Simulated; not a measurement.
**Cd2C (element-swapped structure): how the settings move a single-point run**

Aim: see which settings change the result for Cd2C (element-swapped structure), by how much, and at what cost.

Computed with an electronic-structure code (reference: DFT r2SCAN, plane waves, PAW, scalar-relativistic, no spin polarisation, unless a step's input says otherwise).

### 1 Starting point

It takes space group Fm-3m (No. 225, cubic). The conventional cell has a = 5.802 Å, b = 5.802 Å, c = 5.802 Å, α = 90.00°, β = 90.00°, γ = 90.00°. Around Cd (site symmetry -43m) lie 4 C at 2.51 Å. C (site symmetry m-3m) has 8 Cd at 2.51 Å as nearest neighbours.

Coordinates:

```
CELL_PARAMETERS angstrom
0.00000 2.90101 2.90101
2.90101 0.00000 2.90101
2.90101 2.90101 0.00000
ATOMIC_POSITIONS crystal
Cd 0.25000 0.25000 0.25000
Cd 0.75000 0.75000 0.75000
C 0.00000 0.00000 0.00000
```

### 2 The reference run

Contents of input.yaml:

```yaml
crystal:
  lattice:
    - [0.0, 2.901014, 2.901014]
    - [2.901014, 0.0, 2.901014]
    - [2.901014, 2.901014, 0.0]
  atoms:
    - { symbol: Cd, position: [0.25, 0.25, 0.25] }
    - { symbol: Cd, position: [0.75, 0.75, 0.75] }
    - { symbol: C, position: [0.0, 0.0, 0.0] }
  symmetry: { tolerance: 0.0003 }
kpoints:
  mp_grid: { grid: [5, 5, 5], shift: [0, 0, 0] }
magnetization:
  spin_polarized: false
scf:
  occupations: { method: fermi_dirac }
hamiltonian:
  pseudopotentials: { kind: paw }
  xc: r2scan
basis:
  ecutwfc: 500
output:
  forces: true
  stress: true
  eigenvalues: true
```

Launch:

```
$ dft run input.yaml --threads 1 --pin off --max-ram 2560MiB --backend cpu --events-out ev --progress --plain --runs-dir out
```

Log, cut to the lines that bear on the results:

```text
Warning: RAYON_NUM_THREADS=1 ignored (pool sized by the plan → 1); use --threads N
[...]
Pseudopotentials: kind: paw
Pseudopotential: Cd, paw, valence charge 20, recommended cutoff 500 eV (meta_gga), Cd.paw
Pseudopotential: C, paw, valence charge 4, recommended cutoff 500 eV (meta_gga), C.paw
Functional definition: r2SCAN
[...]
Crystal: 3 atoms, lattice volume = 48.829 Å³
Basis set: ecut = 500 eV, 1243 PW (Γ), exchange–correlation on 120×120×120 points (64 copies of the dense FFT grid, shifted against one another)
Bands: 27, of which v1, the nominal top of the filled ones, is band 22 counted from 1 (21 counted from 0)
Symmetry: 48 space group operations
Space group: Fm-3m (ITA 225), of the structure as read, at distance tolerance 1.1e-3 Å
k-points: 10 of 125
[...]
SCF iter   1: F=—  HF=-16784.746148 eV  |F-HF|=—  |Δ(HF+E_count)|=         —  Δρ=8.17e-3  dr2=2.61e-2  dr2_τ=5.41e-2  ethr=1.77e-3  ⟨swp⟩=5.0  Hψ=965  notcnv=0
[...]
SCF iter   8: F=-16784.766116 eV  HF=-16784.766116 eV  |F-HF|=9.78e-9  |Δ(HF+E_count)|=   3.63e-8  Δρ=5.58e-6  dr2=1.85e-8  dr2_τ=2.27e-9  ethr=2.27e-10  ⟨swp⟩=5.2  Hψ=1051  notcnv=0
[...]
SCF converged after 8 iterations
Free energy (F): -16784.766116 eV
[...]
E sigma→0 (E₀):  -16784.752052 eV
Entropy (-TS):   -0.028128 eV (-9.376 meV/atom)
Fermi energy:    14.259059 eV
[...]
--- Forces (eV/Å), atoms counted from 1 ---
  atom   1  Cd    -0.00000000     0.00000000     0.00000000
  atom   2  Cd    -0.00000000    -0.00000000    -0.00000000
  atom   3  C     -0.00000000     0.00000000     0.00000000
[...]
--- Stress (GPa, compression-positive) ---
        1.393737       0.000000      -0.000000
        0.000000       1.393737      -0.000000
       -0.000000       0.000000       1.393737
  P = ⅓ Tr σ = 1.3937 GPa (13.937 kbar)
--- Band table (eV; the first three rows and the last of 10) ---
  k-point 0: bands = ["-91.5503", "-91.5406", "-51.7227", "-51.7227", "-51.7227", "-51.6797", "-51.6797", "-51.6797", "1.7218", "3.9571", "3.9571", "4.0704", "4.0704", "4.0704", "5.5839", "5.5839", "5.5839", "6.0604", "6.0604", "12.5816", "14.4908", "14.4908", "14.4908", "18.6611", [...]
[...]
```

It took 2.9 s on 1 thread of Arm Neoverse V1, shared host; peak memory 0.39 GiB.

### 3 Changing settings: n_extra_bands 2, mixing.algorithm msr1, mixing.beta 0.3

Edit input.yaml of step 2 so:

```diff
@@ -16,2 +16,4 @@
   occupations: { method: fermi_dirac }
+  n_extra_bands: 2
+  mixing: { algorithm: msr1, beta: 0.3 }
 hamiltonian:
```

Launch:

```
$ dft run input.yaml --threads 1 --pin off --max-ram 2560MiB --backend cpu --events-out ev --progress --plain --runs-dir out
```

Log, cut to the lines that bear on the results:

```text
Warning: RAYON_NUM_THREADS=1 ignored (pool sized by the plan → 1); use --threads N
scf.n_extra_bands = 2 over 22 filled bands (N_el = 44.0): the run solves 24 bands
[...]
[... 4 set-up lines as earlier in the session ...]
[...]
Crystal: 3 atoms, lattice volume = 48.829 Å³
Basis set: ecut = 500 eV, 1243 PW (Γ), exchange–correlation on 120×120×120 points (64 copies of the dense FFT grid, shifted against one another)
Bands: 24, of which v1, the nominal top of the filled ones, is band 22 counted from 1 (21 counted from 0)
[... 2 set-up lines as earlier in the session ...]
k-points: 10 of 125
[...]
SCF iter   1: F=—  HF=-16784.746126 eV  |F-HF|=—  |Δ(HF+E_count)|=         —  Δρ=8.17e-3  dr2=2.60e-2  dr2_τ=5.41e-2  ethr=1.77e-3  ⟨swp⟩=4.0  Hψ=829  notcnv=0
[...]
SCF iter   8: F=-16784.766116 eV  HF=-16784.766116 eV  |F-HF|=1.07e-8  |Δ(HF+E_count)|=   1.03e-7  Δρ=1.06e-5  dr2=5.72e-8  dr2_τ=3.17e-9  ethr=2.27e-10  ⟨swp⟩=4.9  Hψ=961  notcnv=0
[...]
SCF converged after 8 iterations
Free energy (F): -16784.766116 eV
[...]
E sigma→0 (E₀):  -16784.752053 eV
Entropy (-TS):   -0.028126 eV (-9.375 meV/atom)
Fermi energy:    14.259035 eV
[...]
--- Forces (eV/Å), atoms counted from 1 ---
  atom   1  Cd    -0.00000000     0.00000000    -0.00000000
  atom   2  Cd     0.00000000    -0.00000000    -0.00000000
  atom   3  C     -0.00000000    -0.00000000    -0.00000000
[...]
--- Stress (GPa, compression-positive) ---
        1.393770      -0.000000       0.000000
       -0.000000       1.393770       0.000000
        0.000000      -0.000000       1.393770
  P = ⅓ Tr σ = 1.3938 GPa (13.938 kbar)
--- Band table (eV; the first three rows and the last of 10) ---
[... band rows left out ...]
[...]
```

Wall time 2.7 s (1 thread of Arm Neoverse V1, shared host); peak memory 0.39 GiB.

Energy and cycle count are those of the reference, so the change (band count and mixing) left the result and the number of cycles as they were.

### 4 Changing settings: dr2_threshold 1.0e-11, ecutrho_ratio 12, xc_grid 3

Edit input.yaml of step 2 so:

```diff
@@ -16,2 +16,3 @@
   occupations: { method: fermi_dirac }
+  convergence: { dr2_threshold: 1.0e-11 }
 hamiltonian:
@@ -21,2 +22,4 @@
   ecutwfc: 500
+  ecutrho_ratio: 12
+  xc_grid: 3
 output:
```

Launch:

```
$ dft run input.yaml --threads 1 --pin off --max-ram 2560MiB --backend cpu --events-out ev --progress --plain --runs-dir out
```

Log, cut to the lines that bear on the results:

```text
Warning: RAYON_NUM_THREADS=1 ignored (pool sized by the plan → 1); use --threads N
[...]
[... 4 set-up lines as earlier in the session ...]
[...]
Crystal: 3 atoms, lattice volume = 48.829 Å³
Basis set: ecut = 500 eV, 1243 PW (Γ), exchange–correlation on 162×162×162 points (27 copies of the dense FFT grid, shifted against one another)
Bands: 27, of which v1, the nominal top of the filled ones, is band 22 counted from 1 (21 counted from 0)
[... 2 set-up lines as earlier in the session ...]
k-points: 10 of 125
[...]
SCF iter   1: F=—  HF=-16784.746155 eV  |F-HF|=—  |Δ(HF+E_count)|=         —  Δρ=8.17e-3  dr2=2.61e-2  dr2_τ=5.41e-2  ethr=1.77e-3  ⟨swp⟩=5.0  Hψ=965  notcnv=0
[...]
SCF iter  11: F=-16784.766119 eV  HF=-16784.766119 eV  |F-HF|=3.64e-12  |Δ(HF+E_count)|=    0.00e0  Δρ=3.23e-8  dr2=2.44e-13  dr2_τ=1.95e-14  ethr=1.00e-12  ⟨swp⟩=5.3  Hψ=956  notcnv=0
[...]
SCF converged after 11 iterations
Free energy (F): -16784.766119 eV
[...]
E sigma→0 (E₀):  -16784.752054 eV
Entropy (-TS):   -0.028130 eV (-9.377 meV/atom)
Fermi energy:    14.259119 eV
[...]
--- Forces (eV/Å), atoms counted from 1 ---
  atom   1  Cd    -0.00000000     0.00000000     0.00000000
  atom   2  Cd     0.00000000     0.00000000     0.00000000
  atom   3  C     -0.00000000     0.00000000    -0.00000000
[...]
--- Stress (GPa, compression-positive) ---
        1.393779       0.000000      -0.000000
        0.000000       1.393779       0.000000
       -0.000000      -0.000000       1.393779
  P = ⅓ Tr σ = 1.3938 GPa (13.938 kbar)
--- Band table (eV; the first three rows and the last of 10) ---
[... band rows left out ...]
[...]
```

Wall time 5.5 s (1 thread of Arm Neoverse V1, shared host); peak memory 0.66 GiB.

Changing the convergence setting and numerical grids leaves the energy as it was (0.0 meV/atom). Cost: 11 SCF cycles against 8, 5.5 s against 2.9 s.

### 5 Changed: mixing.algorithm broyden, mixing.beta 0.9, mixing.ndim 8, dr2_threshold 1.0e-05

Edit input.yaml of step 2 so:

```diff
@@ -16,2 +16,4 @@
   occupations: { method: fermi_dirac }
+  mixing: { algorithm: broyden, beta: 0.9, ndim: 8 }
+  convergence: { dr2_threshold: 1.0e-05 }
 hamiltonian:
```

Launch:

```
$ dft run input.yaml --threads 1 --pin off --max-ram 2560MiB --backend cpu --events-out ev --progress --plain --runs-dir out
```

Log, cut to the lines that bear on the results:

```text
Warning: scf.convergence.dr2_threshold = 1e-5 eV is looser than this run's default, which is 1e-7 eV or tighter. The error in the forces grows as the threshold's square root, so leave the key out unless less accurate forces are enough
Warning: output.stress: scf.convergence.dr2_threshold = 1e-5 eV is looser than the 3e-10 eV advised for a printed stress (1e-10 eV for each atom of the cell: 3). What an SCF threshold leaves in a stress goes as its square root, and in the free energy as the threshold itself, and one [...]
Warning: RAYON_NUM_THREADS=1 ignored (pool sized by the plan → 1); use --threads N
[...]
[... 4 set-up lines as earlier in the session ...]
[...]
Crystal: 3 atoms, lattice volume = 48.829 Å³
Basis set: ecut = 500 eV, 1243 PW (Γ), exchange–correlation on 120×120×120 points (64 copies of the dense FFT grid, shifted against one another)
Bands: 27, of which v1, the nominal top of the filled ones, is band 22 counted from 1 (21 counted from 0)
[...]
k-points: 10 of 125
[...]
SCF iter   1: F=—  HF=-16784.746148 eV  |F-HF|=—  |Δ(HF+E_count)|=         —  Δρ=8.17e-3  dr2=2.61e-2  dr2_τ=5.41e-2  ethr=1.77e-3  ⟨swp⟩=5.0  Hψ=965  notcnv=0
[...]
SCF iter   6: F=-16784.766116 eV  HF=-16784.766115 eV  |F-HF|=2.70e-7  |Δ(HF+E_count)|=   3.18e-6  Δρ=5.31e-5  dr2=1.69e-6  dr2_τ=4.71e-8  ethr=2.27e-8  ⟨swp⟩=6.1  Hψ=993  notcnv=0
[...]
SCF converged after 6 iterations
Stability not checked: this state was not tested for a lower state beside it, because the mixer in use, unlike msr1, does not test its closes by its own steps (another_mixer; see scf.mixing.algorithm and scf.lower_state_search)
Free energy (F): -16784.766116 eV
[...]
E sigma→0 (E₀):  -16784.752053 eV
Entropy (-TS):   -0.028125 eV (-9.375 meV/atom)
Fermi energy:    14.259335 eV
[...]
--- Forces (eV/Å), atoms counted from 1 ---
  atom   1  Cd     0.00000000    -0.00000000    -0.00000000
  atom   2  Cd     0.00000000     0.00000000    -0.00000000
  atom   3  C     -0.00000000     0.00000000     0.00000000
[...]
--- Stress (GPa, compression-positive) ---
        1.392970       0.000000       0.000000
        0.000000       1.392970       0.000000
        0.000000       0.000000       1.392970
  P = ⅓ Tr σ = 1.3930 GPa (13.930 kbar)
--- Band table (eV; the first three rows and the last of 10) ---
[... band rows left out ...]
[...]
```

Wall time 2.7 s (1 thread of Arm Neoverse V1, shared host); peak memory 0.39 GiB.

With the changed mixing and convergence setting the energy agrees within 0.5 meV/atom. Cost: 6 SCF cycles against 8.

### 6 Changing settings: mp_grid.grid [8, 8, 8], occupations.method cold, occupations.width 0.025, lower_state_search off

Edit input.yaml of step 2 so:

```diff
@@ -11,3 +11,3 @@
 kpoints:
-  mp_grid: { grid: [5, 5, 5], shift: [0, 0, 0] }
+  mp_grid: { grid: [8, 8, 8], shift: [0, 0, 0] }
 magnetization:
@@ -15,3 +15,4 @@
 scf:
-  occupations: { method: fermi_dirac }
+  occupations: { method: cold, width: 0.025 }
+  lower_state_search: "off"
 hamiltonian:
```

Launch:

```
$ dft run input.yaml --threads 1 --pin off --max-ram 2560MiB --backend cpu --events-out ev --progress --plain --runs-dir out
```

Log, cut to the lines that bear on the results:

```text
Warning: RAYON_NUM_THREADS=1 ignored (pool sized by the plan → 1); use --threads N
[...]
[... 4 set-up lines as earlier in the session ...]
[...]
Crystal: 3 atoms, lattice volume = 48.829 Å³
Basis set: ecut = 500 eV, 1243 PW (Γ), exchange–correlation on 120×120×120 points (64 copies of the dense FFT grid, shifted against one another)
Bands: 27, of which v1, the nominal top of the filled ones, is band 22 counted from 1 (21 counted from 0)
[... 2 set-up lines as earlier in the session ...]
k-points: 29 of 512
[...]
SCF converged after 8 iterations
Stability not checked: this state was not tested for a lower state beside it, because cold or Methfessel-Paxton smearing, or corrected tetrahedra, fill the levels in a way that the test cannot read (fill_not_monotonic; see scf.lower_state_search)
Free energy (F): -16784.825342 eV
[...]
E sigma→0 (E₀):  -16784.825239 eV
Entropy (-TS):   -0.000308 eV (-0.103 meV/atom)
Fermi energy:    14.290931 eV
[...]
--- Forces (eV/Å), atoms counted from 1 ---
  atom   1  Cd    -0.00000000    -0.00000000     0.00000000
  atom   2  Cd    -0.00000000    -0.00000000     0.00000000
  atom   3  C     -0.00000000     0.00000000     0.00000000
[...]
--- Stress (GPa, compression-positive) ---
        1.341194       0.000000      -0.000000
       -0.000000       1.341194      -0.000000
        0.000000       0.000000       1.341194
  P = ⅓ Tr σ = 1.3412 GPa (13.412 kbar)
--- Band table (eV; the first three rows and the last of 29) ---
[... band rows left out ...]
[...]
```

Run time: 5.8 s. Hardware: 1 thread of Arm Neoverse V1, shared host; peak memory 0.43 GiB.

Changing the k-point mesh, smearing and search for lower states moves the energy by -24.4 meV/atom (σ→0 values). Cost: 5.8 s against 2.9 s.

### 7 All runs together

```
                                                                                                run     ending         energy change  pressure (GPa)  gap (eV)  force (eV/Å)  cycles   time
                                                                                          reference  converged                     0             1.4      0.00          0.00       8  2.9 s
                                         1: n_extra_bands 2, mixing.algorithm msr1, mixing.beta 0.3  converged          0.0 meV/atom             1.4      0.00          0.00       8  2.7 s
                                              2: dr2_threshold 1.0e-11, ecutrho_ratio 12, xc_grid 3  converged          0.0 meV/atom             1.4      0.00          0.00      11  5.5 s
                 3: mixing.algorithm broyden, mixing.beta 0.9, mixing.ndim 8, dr2_threshold 1.0e-05  converged          0.0 meV/atom             1.4      0.00          0.00       6  2.7 s
4: mp_grid.grid [8, 8, 8], occupations.method cold, occupations.width 0.025, lower_state_search off  converged  -24.4 meV/atom (σ→0)             1.3      0.00          0.00       8  5.8 s
```

Residual by cycle in the longest SCF loop of each run; runs are numbered as in the table. The quantity is the density residual dr2, in eV.

```
cycle  reference   run 1    run 2    run 3    run 4
    1     0.0261   0.026   0.0261   0.0261   0.0202
    2     0.0125  0.0187   0.0125  0.00443  0.00864
    3     5.8e-4  9.6e-4   5.8e-4   6.0e-4  0.00252
    4     2.1e-4  2.8e-4   2.1e-4   8.7e-5   4.4e-4
    5     5.0e-5  8.2e-5   5.1e-5   1.8e-5   1.5e-4
    6     3.0e-6  8.3e-6   3.1e-6   1.7e-6   7.2e-6
    7     2.6e-7  3.7e-7   2.6e-7        -   1.2e-7
    8     1.9e-8  5.7e-8   1.8e-8        -  9.3e-10
    9          -       -  3.8e-10        -        -
   10          -       -  1.4e-11        -        -
   11          -       -  2.4e-13        -        -
```

What this shows: Of the variants the dearest is «mp_grid.grid [8, 8, 8], occupations.method cold, occupations.width 0.025, lower_state_search off» (5.8 s), the cheapest «mixing.algorithm broyden, mixing.beta 0.9, mixing.ndim 8, dr2_threshold 1.0e-05» (2.7 s), on a shared host.

Caveats on the reference run: its mesh is coarse for a cell with so small a gap or none; the structure is made up and not relaxed.
